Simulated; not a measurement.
# Be3H2: one candidate structure, part 2 of 3

Aim: relax Be3H2 from this start, Zr3Ga2 type (P4/mbm, No. 127), and see where it ends.

DFT PBE, scalar-relativistic, plane waves, PAW. The steps go on from the part before.

### Step 3. Rough relaxation on the coarse mesh (candidate A)

input.yaml reads:

```yaml
crystal:
  lattice:
    - [5.4710502293, 0.0, 0.0]
    - [0.0, 5.4710502293, 0.0]
    - [0.0, 0.0, 2.7485531973]
  atoms:
    - { symbol: Be, position: [0.0, 0.0, 0.0] }
    - { symbol: Be, position: [0.5, 0.5, 0.0] }
    - { symbol: Be, position: [0.18, 0.68, 0.5] }
    - { symbol: Be, position: [0.32, 0.18, 0.5] }
    - { symbol: Be, position: [0.82, 0.32, 0.5] }
    - { symbol: Be, position: [0.68, 0.82, 0.5] }
    - { symbol: H, position: [0.38, 0.88, 0.0] }
    - { symbol: H, position: [0.12, 0.38, 0.0] }
    - { symbol: H, position: [0.62, 0.12, 0.0] }
    - { symbol: H, position: [0.88, 0.62, 0.0] }
basis:
  ecutwfc: 420
kpoints:
  mp_grid: { grid: [4, 4, 6] }
hamiltonian:
  xc: pbe
scf:
  occupations: { method: gaussian, width: 0.1 }
  lower_state_search: "off"
output:
  forces: true
  stress: true
  eigenvalues: true
relax:
  adjacent_minimum: "off"
  f_tol: 0.04
  max_steps: 70
  cell: { stress_tol: 0.4 }
```

Started as:

```
$ dft run input.yaml --threads 1 --pin off --max-ram 2560MiB --backend cpu --events-out ev --progress --plain --runs-dir out
```

Log:

```text
Warning: RAYON_NUM_THREADS=1 ignored (pool sized by the plan → 1); use --threads N
Engine: dft, x86_64-unknown-linux-gnu
Pseudopotentials: kind: paw
Pseudopotential: Be, paw, valence charge 2, recommended cutoff 420 eV (normal), Be.paw
Pseudopotential: H, paw, valence charge 1, recommended cutoff 420 eV (normal), H.paw
Functional definition: PBE
  parameter kappa = 0.804
  parameter beta = 0.06672455060314922
  exchange = pbe_x(kappa = kappa, mu = beta*pi^2/3)
  correlation = pbe_c(beta = beta)
Crystal: 10 atoms, lattice volume = 82.271 Å³
Basis set: ecut = 420 eV, 1597 PW (Γ), exchange–correlation on 80×80×40 points (8 copies of the dense FFT grid, shifted against one another)
Bands: 18, of which v1, the nominal top of the filled ones, is band 8 counted from 1 (7 counted from 0)
Symmetry: 16 space group operations
Space group: P4/mbm (ITA 127), of the structure as read, at distance tolerance 4.3e-5 Å
k-points: 24 of 96
Non-local potential: Be, projectors of the file, l = 0: 2, l = 1: 2, l = 2: 1
Non-local potential: H, projectors of the file, l = 0: 2, l = 1: 1
PAW form: soft (Blöchl's): semilocal exchange-correlation on the pseudo side does not see the compensation charge
PAW one-centre angular grid: Be, 110 points (default); XC on 64 Gauss nodes
PAW one-centre angular grid: H, 110 points (default); XC on 64 Gauss nodes
Initial density: superposition of atomic densities (neutral atoms: chi_scale 0, normalization atom), corrected by the library's trained network
Initial wavefunctions: pseudopotential atomic-orbital guess
Functional: x = pbe(κ = 0.804, μ = 0.2195149727645171), c = pbe(β = 0.06672455060314922)
SCF iter   1: F=—  HF=-612.685684 eV  |F-HF|=—  |Δ(HF+E_count)|=         —  Δρ=5.67e-3  dr2=2.75e-2  ethr=1.77e-3  ⟨swp⟩=5.1  Hψ=2366  notcnv=0  defer=8
preconditioner: auto → none  [metal: Δε(μ)=0.081 eV  Ē_g=8.568 eV  σ=0.100 eV  W_gap=0.38  n_scr=8 (ndim 8)  ℏωp=16.4 eV  f_vac=0.000  D(μ)=1.10/eV (n_scr^D=4)  sad-step TF]
SCF iter   2: F=—  HF=-612.679239 eV  |F-HF|=—  |Δ(HF+E_count)|=   6.45e-3  Δρ=2.90e-3  dr2=7.74e-3  ethr=1.72e-4  ⟨swp⟩=1.0  Hψ=624  notcnv=0  defer=11
SCF iter   3: F=—  HF=-612.677096 eV  |F-HF|=—  |Δ(HF+E_count)|=   2.14e-3  Δρ=2.54e-4  dr2=2.08e-5  ethr=4.84e-5  ⟨swp⟩=2.4  Hψ=530  notcnv=0  defer=11
SCF iter   4: F=—  HF=-612.676849 eV  |F-HF|=—  |Δ(HF+E_count)|=   2.47e-4  Δρ=4.28e-5  dr2=2.45e-6  ethr=1.30e-7  ⟨swp⟩=2.4  Hψ=542  notcnv=0  defer=11
SCF iter   5: F=—  HF=-612.676849 eV  |F-HF|=—  |Δ(HF+E_count)|=   5.13e-7  Δρ=1.21e-5  dr2=2.67e-7  ethr=1.53e-8  ⟨swp⟩=2.0  Hψ=508  notcnv=0  defer=11
SCF iter   6: F=-612.676849 eV  HF=-612.676849 eV  |F-HF|=8.85e-10  |Δ(HF+E_count)|=   7.73e-8  Δρ=1.78e-6  dr2=2.88e-9  ethr=6.25e-10  ⟨swp⟩=7.2  Hψ=1630  notcnv=0
SCF 1 converged in 6 iterations: F = -612.676849 eV  dr2 = 2.88e-9
relax step   1: F+E_penalty+E_count = -612.67684857 eV  Δ(F+E_penalty+E_count) = +0.000e0 eV  max|allowed force component| = 2.805e-1 eV/Å  Δτ_max = 0.0000 Å  P = -20.068 GPa  Ω = 82.271 Å³  (6 SCF iters, dr2 threshold 1.00e-7 eV, accepted)
Crystal: 10 atoms, lattice volume = 74.420 Å³
Basis set: ecut = 420 eV, 1457 PW (Γ), exchange–correlation on 80×80×40 points (8 copies of the dense FFT grid, shifted against one another)
Initial density: handed on by an earlier stage of this run
Initial wavefunctions: those handed on with the density
iter 1 solved again at ethr=1.87e-4 eV; its pass at ethr=3.10e-3 eV (dr2=2.99e-2 eV) is discarded
SCF iter   1: F=—  HF=-613.739488 eV  |F-HF|=—  |Δ(HF+E_count)|=         —  Δρ=4.17e-3  dr2=3.02e-2  ethr=1.87e-4  ⟨swp⟩=1.3  Hψ=2579  notcnv=0
preconditioner: auto → none  [metal: Δε(μ)=0.103 eV  Ē_g=9.266 eV  σ=0.100 eV  W_gap=0.44  n_scr=8 (ndim 8)  ℏωp=17.2 eV  f_vac=0.000  D(μ)=0.70/eV (n_scr^D=4)]
SCF iter   2: F=—  HF=-613.727687 eV  |F-HF|=—  |Δ(HF+E_count)|=   1.18e-2  Δρ=1.63e-3  dr2=1.35e-3  ethr=1.87e-4  ⟨swp⟩=2.4  Hψ=575  notcnv=0
SCF iter   3: F=—  HF=-613.727156 eV  |F-HF|=—  |Δ(HF+E_count)|=   5.31e-4  Δρ=7.32e-4  dr2=2.26e-4  ethr=8.44e-6  ⟨swp⟩=1.4  Hψ=488  notcnv=0
SCF iter   4: F=—  HF=-613.726924 eV  |F-HF|=—  |Δ(HF+E_count)|=   2.32e-4  Δρ=3.10e-4  dr2=4.48e-5  ethr=1.41e-6  ⟨swp⟩=1.0  Hψ=432  notcnv=0
SCF iter   5: F=—  HF=-613.726903 eV  |F-HF|=—  |Δ(HF+E_count)|=   2.14e-5  Δρ=6.61e-5  dr2=2.01e-6  ethr=2.80e-7  ⟨swp⟩=1.2  Hψ=452  notcnv=0
SCF iter   6: F=-613.726902 eV  HF=-613.726902 eV  |F-HF|=9.49e-9  |Δ(HF+E_count)|=   8.76e-7  Δρ=7.20e-6  dr2=2.28e-8  ethr=6.25e-9  ⟨swp⟩=5.1  Hψ=1758  notcnv=0
SCF 2 converged in 6 iterations: F = -613.726902 eV  dr2 = 2.28e-8
relax step   2: F+E_penalty+E_count = -613.72690176 eV  Δ(F+E_penalty+E_count) = -1.050e0 eV  max|allowed force component| = 2.734e-1 eV/Å  Δτ_max = 0.0257 Å  P = -15.776 GPa  Ω = 74.420 Å³  energy of the carried Pulay correction = +5.424e-3 eV  (6 SCF iters, dr2 threshold 1.00e-6 eV, accepted)
Crystal: 10 atoms, lattice volume = 67.733 Å³
Basis set: ecut = 420 eV, 1321 PW (Γ), exchange–correlation on 80×80×40 points (8 copies of the dense FFT grid, shifted against one another)
iter 1 solved again at ethr=2.60e-4 eV; its pass at ethr=3.10e-3 eV (dr2=4.15e-2 eV) is discarded
SCF iter   1: F=—  HF=-614.467477 eV  |F-HF|=—  |Δ(HF+E_count)|=         —  Δρ=5.43e-3  dr2=4.18e-2  ethr=2.60e-4  ⟨swp⟩=1.5  Hψ=2715  notcnv=0
preconditioner: auto → none  [insulator: Δε(μ)=0.192 eV  Ē_g=9.989 eV  σ=0.100 eV  W_gap=0.55  n_scr=8 (ndim 8)  ℏωp=18.0 eV  f_vac=0.000  D(μ)=0.66/eV (n_scr^D=4)  ε∞_Penn≈4.3]
SCF iter   2: F=—  HF=-614.451219 eV  |F-HF|=—  |Δ(HF+E_count)|=   1.63e-2  Δρ=2.07e-3  dr2=1.98e-3  ethr=2.60e-4  ⟨swp⟩=2.5  Hψ=616  notcnv=0
SCF iter   3: F=—  HF=-614.450445 eV  |F-HF|=—  |Δ(HF+E_count)|=   7.74e-4  Δρ=8.32e-4  dr2=2.69e-4  ethr=1.24e-5  ⟨swp⟩=1.3  Hψ=461  notcnv=0
SCF iter   4: F=—  HF=-614.450369 eV  |F-HF|=—  |Δ(HF+E_count)|=   7.59e-5  Δρ=8.72e-5  dr2=2.63e-6  ethr=1.68e-6  ⟨swp⟩=1.7  Hψ=544  notcnv=0
SCF iter   5: F=-614.450369 eV  HF=-614.450369 eV  |F-HF|=3.04e-9  |Δ(HF+E_count)|=   7.12e-7  Δρ=4.61e-6  dr2=6.40e-9  ethr=6.25e-9  ⟨swp⟩=5.3  Hψ=1834  notcnv=0
SCF 3 converged in 5 iterations: F = -614.450369 eV  dr2 = 6.40e-9
relax step   3: F+E_penalty+E_count = -614.45036874 eV  Δ(F+E_penalty+E_count) = -7.235e-1 eV  max|allowed force component| = 2.138e-1 eV/Å  Δτ_max = 0.0356 Å  P = -9.369 GPa  Ω = 67.733 Å³  energy of the carried Pulay correction = +1.049e-2 eV  (5 SCF iters, dr2 threshold 1.00e-6 eV, accepted)
[... from here on, the SCF cycles and remarks between the steps are left out ...]
relax step   4: F+E_penalty+E_count = -614.77105418 eV  Δ(F+E_penalty+E_count) = -3.207e-1 eV  max|allowed force component| = 1.217e-1 eV/Å  Δτ_max = 0.0566 Å  P = -0.107 GPa  Ω = 62.118 Å³  energy of the carried Pulay correction = +1.512e-2 eV  (5 SCF iters, dr2 threshold 1.00e-6 eV, accepted)
relax step   5: F+E_penalty+E_count = -614.81596541 eV  Δ(F+E_penalty+E_count) = -4.491e-2 eV  max|allowed force component| = 1.060e-1 eV/Å  Δτ_max = 0.0508 Å  P = +1.522 GPa  Ω = 61.875 Å³  energy of the carried Pulay correction = +1.532e-2 eV  (5 SCF iters, dr2 threshold 1.00e-6 eV, accepted)
relax step   6: F+E_penalty+E_count = -614.98752751 eV  Δ(F+E_penalty+E_count) = -1.716e-1 eV  max|allowed force component| = 1.194e-1 eV/Å  Δτ_max = 0.1982 Å  P = +4.051 GPa  Ω = 63.438 Å³  energy of the carried Pulay correction = +1.400e-2 eV  (5 SCF iters, dr2 threshold 1.00e-6 eV, accepted)
relax step   7: F+E_penalty+E_count = -614.93036017 eV  Δ(F+E_penalty+E_count) = +5.717e-2 eV  max|allowed force component| = 4.019e-1 eV/Å  Δτ_max = 0.1950 Å  P = +5.114 GPa  Ω = 66.351 Å³  energy of the carried Pulay correction = +1.160e-2 eV  (5 SCF iters, dr2 threshold 1.00e-6 eV, rejected (line search))
relax step   8: F+E_penalty+E_count = -615.07665145 eV  Δ(F+E_penalty+E_count) = -8.912e-2 eV  max|allowed force component| = 6.794e-2 eV/Å  Δτ_max = 0.0828 Å  P = +0.571 GPa  Ω = 66.456 Å³  energy of the carried Pulay correction = +1.151e-2 eV  (7 SCF iters, accepted)
relax step   9: F+E_penalty+E_count = -615.13034883 eV  Δ(F+E_penalty+E_count) = -5.370e-2 eV  max|allowed force component| = 7.760e-2 eV/Å  Δτ_max = 0.0973 Å  P = -0.362 GPa  Ω = 67.403 Å³  energy of the carried Pulay correction = +1.076e-2 eV  (5 SCF iters, dr2 threshold 1.00e-6 eV, accepted)
relax step  10: F+E_penalty+E_count = -615.21627933 eV  Δ(F+E_penalty+E_count) = -8.593e-2 eV  max|allowed force component| = 2.572e-2 eV/Å  Δτ_max = 0.1463 Å  P = -0.826 GPa  Ω = 67.579 Å³  energy of the carried Pulay correction = +1.062e-2 eV  (5 SCF iters, dr2 threshold 1.00e-6 eV, accepted)
relax step  11: F+E_penalty+E_count = -615.31003592 eV  Δ(F+E_penalty+E_count) = -9.376e-2 eV  max|allowed force component| = 2.033e-1 eV/Å  Δτ_max = 0.1952 Å  P = -0.997 GPa  Ω = 67.013 Å³  energy of the carried Pulay correction = +1.107e-2 eV  (5 SCF iters, dr2 threshold 1.00e-6 eV, accepted)
relax step  12: F+E_penalty+E_count = -615.63546490 eV  Δ(F+E_penalty+E_count) = -3.254e-1 eV  max|allowed force component| = 3.122e-1 eV/Å  Δτ_max = 0.0983 Å  P = -1.448 GPa  Ω = 66.668 Å³  energy of the carried Pulay correction = +1.134e-2 eV  (5 SCF iters, dr2 threshold 1.00e-6 eV, accepted)
relax step  13: F+E_penalty+E_count = -616.19533095 eV  Δ(F+E_penalty+E_count) = -5.599e-1 eV  max|allowed force component| = 4.012e-1 eV/Å  Δτ_max = 0.0915 Å  P = -1.422 GPa  Ω = 65.762 Å³  energy of the carried Pulay correction = +1.208e-2 eV  (5 SCF iters, dr2 threshold 1.00e-6 eV, accepted)
relax step  14: F+E_penalty+E_count = -616.68687098 eV  Δ(F+E_penalty+E_count) = -4.915e-1 eV  max|allowed force component| = 3.509e-1 eV/Å  Δτ_max = 0.0893 Å  P = -0.646 GPa  Ω = 64.336 Å³  energy of the carried Pulay correction = +1.325e-2 eV  (5 SCF iters, dr2 threshold 1.00e-6 eV, accepted)
relax step  15: F+E_penalty+E_count = -617.05986233 eV  Δ(F+E_penalty+E_count) = -3.730e-1 eV  max|allowed force component| = 1.236e-1 eV/Å  Δτ_max = 0.1925 Å  P = +3.235 GPa  Ω = 61.984 Å³  energy of the carried Pulay correction = +1.523e-2 eV  (5 SCF iters, dr2 threshold 1.00e-6 eV, accepted)
relax step  16: F+E_penalty+E_count = -617.08693636 eV  Δ(F+E_penalty+E_count) = -2.707e-2 eV  max|allowed force component| = 3.226e-1 eV/Å  Δτ_max = 0.0744 Å  P = +1.321 GPa  Ω = 63.109 Å³  energy of the carried Pulay correction = +1.427e-2 eV  (5 SCF iters, dr2 threshold 1.00e-6 eV, accepted)
relax step  17: F+E_penalty+E_count = -617.07631848 eV  Δ(F+E_penalty+E_count) = +1.062e-2 eV  max|allowed force component| = 1.118e-1 eV/Å  Δτ_max = 0.0751 Å  P = -1.342 GPa  Ω = 64.697 Å³  energy of the carried Pulay correction = +1.295e-2 eV  (5 SCF iters, dr2 threshold 1.00e-6 eV, rejected (line search))
relax step  18: F+E_penalty+E_count = -617.12958865 eV  Δ(F+E_penalty+E_count) = -4.265e-2 eV  max|allowed force component| = 7.861e-3 eV/Å  Δτ_max = 0.0594 Å  P = -0.036 GPa  Ω = 63.793 Å³  energy of the carried Pulay correction = +1.370e-2 eV  (6 SCF iters, accepted)
relax step  19: F+E_penalty+E_count = -617.12907012 eV  Δ(F+E_penalty+E_count) = +5.185e-4 eV  max|allowed force component| = 5.895e-3 eV/Å  Δτ_max = 0.0042 Å  P = +0.035 GPa  Ω = 63.785 Å³  energy of the carried Pulay correction = +1.371e-2 eV  (4 SCF iters, dr2 threshold 8.83e-7 eV, rejected (line search))
relax step  20: F+E_penalty+E_count = -617.13007121 eV  Δ(F+E_penalty+E_count) = -4.826e-4 eV  max|allowed force component| = 9.759e-4 eV/Å  Δτ_max = 0.0040 Å  P = +0.002 GPa  Ω = 63.793 Å³  energy of the carried Pulay correction = +1.370e-2 eV  (5 SCF iters, accepted)
relax step  21: F+E_penalty+E_count = -617.15436694 eV  Δ(F+E_penalty+E_count) = -2.430e-2 eV  max|allowed force component| = 8.039e-4 eV/Å  Δτ_max = 0.0000 Å  P = +0.223 GPa  Ω = 63.793 Å³  stress off target by 8.61e-1 GPa  SCF on the basis re-selected at this cell (its energy is not comparable with the rows above)  (5 SCF iters)
relax step  22: F+E_penalty+E_count = -617.15488229 eV  Δ(F+E_penalty+E_count) = -5.153e-4 eV  max|allowed force component| = 1.469e-3 eV/Å  Δτ_max = 0.0009 Å  P = +0.045 GPa  Ω = 63.913 Å³  energy of the carried Pulay correction = -1.081e-4 eV  (3 SCF iters, dr2 threshold 1.00e-6 eV, accepted)
iter 1 solved again at ethr=3.77e-8 eV; its pass at ethr=3.10e-3 eV (dr2=6.04e-6 eV) is discarded
SCF iter   1: F=—  HF=-617.155129 eV  |F-HF|=—  |Δ(HF+E_count)|=         —  Δρ=6.39e-5  dr2=3.28e-7  ethr=3.77e-8  ⟨swp⟩=3.1  Hψ=3474  notcnv=0
preconditioner: auto → Kerker (q_TF=auto, 2.166 Å⁻¹)  [metal: Δε(μ)=0.127 eV  Ē_g=10.921 eV  σ=0.100 eV  W_gap=0.50  n_scr=10 (ndim 8)  ℏωp=18.6 eV  f_vac=0.000  D(μ)=1.61/eV (n_scr^D=10)]
SCF iter   2: F=—  HF=-617.155031 eV  |F-HF|=—  |Δ(HF+E_count)|=   9.81e-5  Δρ=3.27e-5  dr2=9.78e-8  ethr=2.05e-9  ⟨swp⟩=2.0  Hψ=627  notcnv=0
SCF iter   3: F=-617.155032 eV  HF=-617.155032 eV  |F-HF|=1.61e-9  |Δ(HF+E_count)|=   1.77e-6  Δρ=1.71e-6  dr2=1.22e-9  ethr=4.00e-11  ⟨swp⟩=3.3  Hψ=1563  notcnv=0
SCF 23 converged in 3 iterations: F = -617.155032 eV  dr2 = 1.22e-9
relax step  23: F+E_penalty+E_count = -617.15503236 eV  Δ(F+E_penalty+E_count) = -1.501e-4 eV  max|allowed force component| = 1.552e-3 eV/Å  Δτ_max = 0.0000 Å  P = +0.046 GPa  Ω = 63.913 Å³  stress off target by 4.76e-2 GPa  SCF on the basis re-selected at this cell (its energy is not comparable with the rows above)  (3 SCF iters)
basis re-selected at this cell: Δ(F+E_penalty+E_count) = -1.501e-4 eV, ΔP = +0.001 GPa vs the last step (what re-selecting the basis moved, of the pressure what is left beyond the Pulay correction that the steps carried, after the strain that the cell walked since its last selection, with what the two solves' SCF thresholds leave and, on support functions, any second-order correction that the steps lacked; it is no measure of the basis error at this ecutwfc). This SCF's stress stands 4.76e-2 GPa from its target on what of the cell is left free (relax.cell.stress_tol is 4.00e-1 GPa) and its largest allowed force component is 1.55e-3 eV/Å (relax.f_tol is 4.00e-2 eV/Å): within both
SCF converged after 3 iterations
Free energy (F): -617.155032 eV
Harris-Foulkes:  -617.155032 eV  (|F-HF|=1.61e-9)
Internal energy: -617.147005 eV  (E = F + TS)
E sigma→0 (E₀):  -617.151019 eV
Entropy (-TS):   -0.008027 eV (-0.803 meV/atom)
Fermi energy:    6.594772 eV
--- Per-component energies (eV) ---
  E_band       = 16.150060
  E_kinetic    = 178.213084
  E_local      = -28.560144  (includes V_loc(G=0)·N_el)
  E_nonlocal   = 32.074381
  E_hartree    = 7.797770
  E_xc         = -153.765620
  E_vxc        = -170.423694  (∫ρ·V_xc dr)
  E_paw        = -359.075407  (= ΣΔE_a)
  E_vpaw       = -10.744511  (= ΣTr[D̂ρ^β])
  E_aug_tail   = -0.004638  (compensation charges beyond the density's cutoff)
  E_ewald      = -293.826431
  E_smearing   = -0.008027  (= −TS)
  E_closure    = 0.000000  (closes the sum)
  Σ components = -617.155032   (vs F -617.155032, Δ=0.00e0)
--- Forces (eV/Å), atoms counted from 1 ---
  atom   1  Be    -0.00000000    -0.00000000     0.00000000
  atom   2  Be     0.00000000    -0.00000000     0.00000000
  atom   3  Be    -0.00155242    -0.00155242     0.00000000
  atom   4  Be     0.00155242    -0.00155242     0.00000000
  atom   5  Be     0.00155242     0.00155242     0.00000000
  atom   6  Be    -0.00155242     0.00155242    -0.00000000
  atom   7  H      0.00114418     0.00114418    -0.00000000
  atom   8  H     -0.00114418     0.00114418    -0.00000000
  atom   9  H     -0.00114418    -0.00114418     0.00000000
  atom  10  H      0.00114418    -0.00114418     0.00000000
  max |Σ_I F_I| component: 3.49e-17 eV/Å
--- Stress (GPa, compression-positive) ---
        0.047569      -0.000000      -0.000000
       -0.000000       0.047569       0.000000
       -0.000000       0.000000       0.041839
  P = ⅓ Tr σ = 0.0457 GPa (0.457 kbar)
--- Band table (eV; the first three rows and the last of 24) ---
  k-point 0: bands = ["-5.8205", "-0.6102", "-0.6102", "1.3026", "1.7420", "4.3505", "5.5106", "6.2251", "6.2251", "6.3776", "10.7644", "10.7817", "11.4025", "11.4025", "13.3106", "13.3171", "13.3171", "15.1727"]
  k-point 1: bands = ["-5.5885", "-0.5145", "-0.5145", "1.5085", "1.9196", "2.0367", "5.2421", "6.2783", "6.2783", "9.3347", "9.4621", "10.1432", "10.1432", "10.8871", "12.7724", "14.3462", "14.3462", "15.8380"]
  k-point 2: bands = ["-4.9674", "-0.3059", "-0.3059", "-0.2998", "2.0411", "2.3566", "4.5974", "6.1896", "6.1896", "7.7016", "9.4885", "9.4885", "11.1641", "11.7440", "12.6997", "12.6997", "13.4980", "15.4335"]
  k-point 23: bands = ["-2.0231", "-2.0231", "-0.8086", "-0.8086", "0.8550", "0.8550", "2.4514", "2.4514", "11.8010", "11.8010", "12.8089", "12.8089", "12.9431", "12.9431", "14.5757", "14.5757", "14.8392", "14.8392"]
--- Relaxed structure (21 steps of the walk, 18 accepted, 2 SCFs on fresh bases) ---
  F+E_penalty+E_count = -617.15503236 eV   max|allowed force component| = 1.552e-3 eV/Å   (the final SCF, on the basis selected at the relaxed cell)
  cell:  # Å, volume = 63.9132 Å³
    - [4.3354398379201715, -2.2182661190521963e-33, 4.512241086106772e-33]
    - [-4.1564098954254465e-33, 4.3354398379201715, -4.309720096486222e-33]
    - [2.8602060395951305e-33, -2.1651226828858513e-33, 3.4003525613266894]
  atoms:
    - { symbol: Be, position: [1.0304879430152632e-19, 2.1204271135122045e-18, -2.202768657856523e-34] }
    - { symbol: Be, position: [0.5, 0.5, -1.1247762802192939e-33] }
    - { symbol: Be, position: [0.3209846528737505, 0.8209846528737503, 0.5] }
    - { symbol: Be, position: [0.17901534712624964, 0.32098465287375044, 0.5] }
    - { symbol: Be, position: [0.6790153471262496, 0.17901534712624964, 0.5] }
    - { symbol: Be, position: [0.8209846528737503, 0.6790153471262493, 0.5] }
    - { symbol: H, position: [0.3278007107749356, 0.8278007107749359, -1.080071032631732e-33] }
    - { symbol: H, position: [0.17219928922506433, 0.3278007107749356, 2.3572246386419665e-33] }
    - { symbol: H, position: [0.6721992892250644, 0.17219928922506433, -1.1115480466511164e-33] }
    - { symbol: H, position: [0.8278007107749359, 0.6721992892250644, 2.019188203788626e-33] }
```

Run time: 28 s. Hardware: 1 thread of Intel Xeon 6975P-C (Granite Rapids), shared host; peak memory 0.39 GiB.

Relaxation path:

| step | E - E(step 1) (eV/cell) | largest force component (eV/Å) | pressure (GPa) | volume (Å³) |
| --- | --- | --- | --- | --- |
| 1 | 0.0000 | 0.2805 | -20.07 | 82.27 |
| 2 | -1.0501 | 0.2734 | -15.78 | 74.42 |
| 3 | -1.7735 | 0.2138 | -9.37 | 67.73 |
| 4 | -2.0942 | 0.1217 | -0.11 | 62.12 |
| 5 | -2.1391 | 0.1060 | 1.52 | 61.88 |
| 6 | -2.3107 | 0.1194 | 4.05 | 63.44 |
| 7 | -2.2535 | 0.4019 | 5.11 | 66.35 |
| 8 | -2.3998 | 0.0679 | 0.57 | 66.46 |
| 9 | -2.4535 | 0.0776 | -0.36 | 67.40 |
| 10 | -2.5394 | 0.0257 | -0.83 | 67.58 |
| 11 | -2.6332 | 0.2033 | -1.00 | 67.01 |
| 12 | -2.9586 | 0.3122 | -1.45 | 66.67 |
| 13 | -3.5185 | 0.4012 | -1.42 | 65.76 |
| 14 | -4.0100 | 0.3509 | -0.65 | 64.34 |
| 15 | -4.3830 | 0.1236 | 3.24 | 61.98 |
| 16 | -4.4101 | 0.3226 | 1.32 | 63.11 |
| 17 | -4.3995 | 0.1118 | -1.34 | 64.70 |
| 18 | -4.4527 | 0.0079 | -0.04 | 63.79 |
| 19 | -4.4522 | 0.0059 | 0.03 | 63.79 |
| 20 | -4.4532 | 0.0010 | 0.00 | 63.79 |
| 21 | -4.4775 | 0.0008 | 0.22 | 63.79 |
| 22 | -4.4780 | 0.0015 | 0.04 | 63.91 |
| 23 | -4.4782 | 0.0016 | 0.05 | 63.91 |

Step 1 is the start. Steps 21, 23 each repeat the geometry before them on a plane-wave basis chosen anew, so the energy can jump there without any move. Steps 7, 17, 19 were tried and not accepted.

|  | before | after | change |
| --- | --- | --- | --- |
| a (Å) | 5.471 | 4.335 | -20.8 % |
| b (Å) | 5.471 | 4.335 | -20.8 % |
| c (Å) | 2.749 | 3.400 | +23.7 % |
| volume (Å³/atom) | 8.23 | 6.39 | -22.3 % |
| shortest distance (Å) | 1.857 | 1.605 | -13.6 % |
| space group (0.01 Å) | P4/mbm | P4/mbm | same |

Forces and stress were held to the start's 16 operations: a distortion of lower symmetry was not tested.

(Continued in part 3 of 3.)
